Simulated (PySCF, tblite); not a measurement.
# C4H11GaS2Si: geometry, infrared bands and NMR shifts

Wanted: the infrared bands and NMR shifts of C4H11GaS2Si (`CS/C=[C](/C)[GaH][S][SiH3]`), by calculation.

Programs: tblite 0.8.0 and PySCF 2.14.0, with density-fitted response routines of our own. Each step states its level of theory. These are calculated values for one molecule in the gas phase, unless marked as measured. Atoms count from 0, in the outputs and in this text.

## (1) The starting structure

19 atoms, charge 0, multiplicity 1; geometry from: force field or distance geometry start.

Bonds of the start (Å): C0–S1 1.80, S1–C2 1.81, C2–C3 1.31, C3–C4 1.49, C3–Ga5 1.90, Ga5–S6 2.50, S6–Si7 2.17, C0–H8 1.12, C0–H9 1.11, C0–H10 1.09, C2–H11 1.09, C4–H12 1.11, C4–H13 1.11, C4–H14 1.13, Ga5–H15 1.69, Si7–H16 1.46, Si7–H17 1.46, Si7–H18 1.46.

## (2) Optimising the geometry with GFN2-xTB

What the job is given:

```
{"job": {"kind": "relax", "xc": "GFN2-xTB", "basis": "xTB"}, "charge": 0, "multiplicity": 1}
C     -3.256700     2.099800    -0.368400
S     -1.821900     1.396300     0.467300
C     -1.840900    -0.376700     0.110000
C     -0.673600    -0.961100    -0.027400
C     -0.682300    -2.425800    -0.317000
Ga     1.093000    -0.285900     0.121700
S      2.458900     1.498600    -0.962700
Si     4.296400     0.802700    -0.051600
H     -3.827000     1.343400    -0.958200
H     -3.886400     2.579100     0.415700
H     -2.954400     2.875000    -1.076100
H     -2.805300    -0.867900     0.005600
H     -1.559500    -2.955300     0.103900
H      0.265400    -2.850600     0.074400
H     -0.626000    -2.581900    -1.430900
H      1.769400    -1.083600     1.445100
H      4.551600    -0.560400    -0.519400
H      4.045800     0.737200     1.383000
H      5.443700     1.626400    -0.407400
```

Run with:

```sh
> OMP_NUM_THREADS=1 python probes_run.py task.json out
```

One launch serves the whole session: the jobs run in the order shown.

**Question.** This job is followed by: GFN2-xTB harmonic vibrations, gas phase; GIAO PBE0/pcSseg-1 NMR shielding, non-relativistic, gas phase. Predict these results of the whole session: strongest single infrared mode (GFN2-xTB); zero-point energy (GFN2-xTB); 13C shifts against TMS (PBE0/pcSseg-1); 1H shifts against TMS (PBE0/pcSseg-1, means over atoms taken as alike); 33S shifts against CS2 (PBE0/pcSseg-1); 29Si shifts against TMS (PBE0/pcSseg-1); shieldings of Ga (PBE0/pcSseg-1).

**Answer**, as computed:

| quantity | value |
| --- | --- |
| strongest single infrared mode (GFN2-xTB) | 1561 cm⁻¹, 431 km/mol |
| zero-point energy (GFN2-xTB) | 79.8 kcal/mol |
| 13C shifts against TMS (PBE0/pcSseg-1) | 196.4, 132.6, 29.2, 28.1 ppm |
| 1H shifts against TMS (PBE0/pcSseg-1, means over atoms taken as alike) | 6.31, 6.06, 4.86, 2.51, 2.30 ppm |
| 33S shifts against CS2 (PBE0/pcSseg-1) | -15, -304 ppm |
| 29Si shifts against TMS (PBE0/pcSseg-1) | -54.9 ppm |
| shieldings of Ga (PBE0/pcSseg-1) | Ga5 1403.8 ppm |

The optimisation took 236 steps and gained 1.240 eV; among the close pairs (by a distance rule), S1–Ga5 changed most, from 3.383 to 2.591 Å. All 51 modes are real, so the xTB geometry is a minimum. The strongest single mode, at 1561 cm⁻¹, moves mainly H15. Unscaled tight-binding wavenumbers are off by several per cent, some by more. Its intensities can rank the bands wrongly. H11 (hydrogen on an alkene CH) lies farthest downfield among hydrogen, at 6.31 ppm; attached to an sp2 carbon and in the plane of the double bond. At PBE0/pcSseg-1: The largest span, 302 ppm, is at S1, where the paramagnetic term is -541 ppm. Spin-orbit coupling is left out, which matters for shieldings and couplings at and beside the heavy atoms.

Wall-clock times with 19 atoms in the input: PBE0/pcSseg-1 NMR shielding in PySCF, 58 s, on one thread of Intel Xeon Platinum 8488C. The hosts were shared with other jobs, which can slow a run.
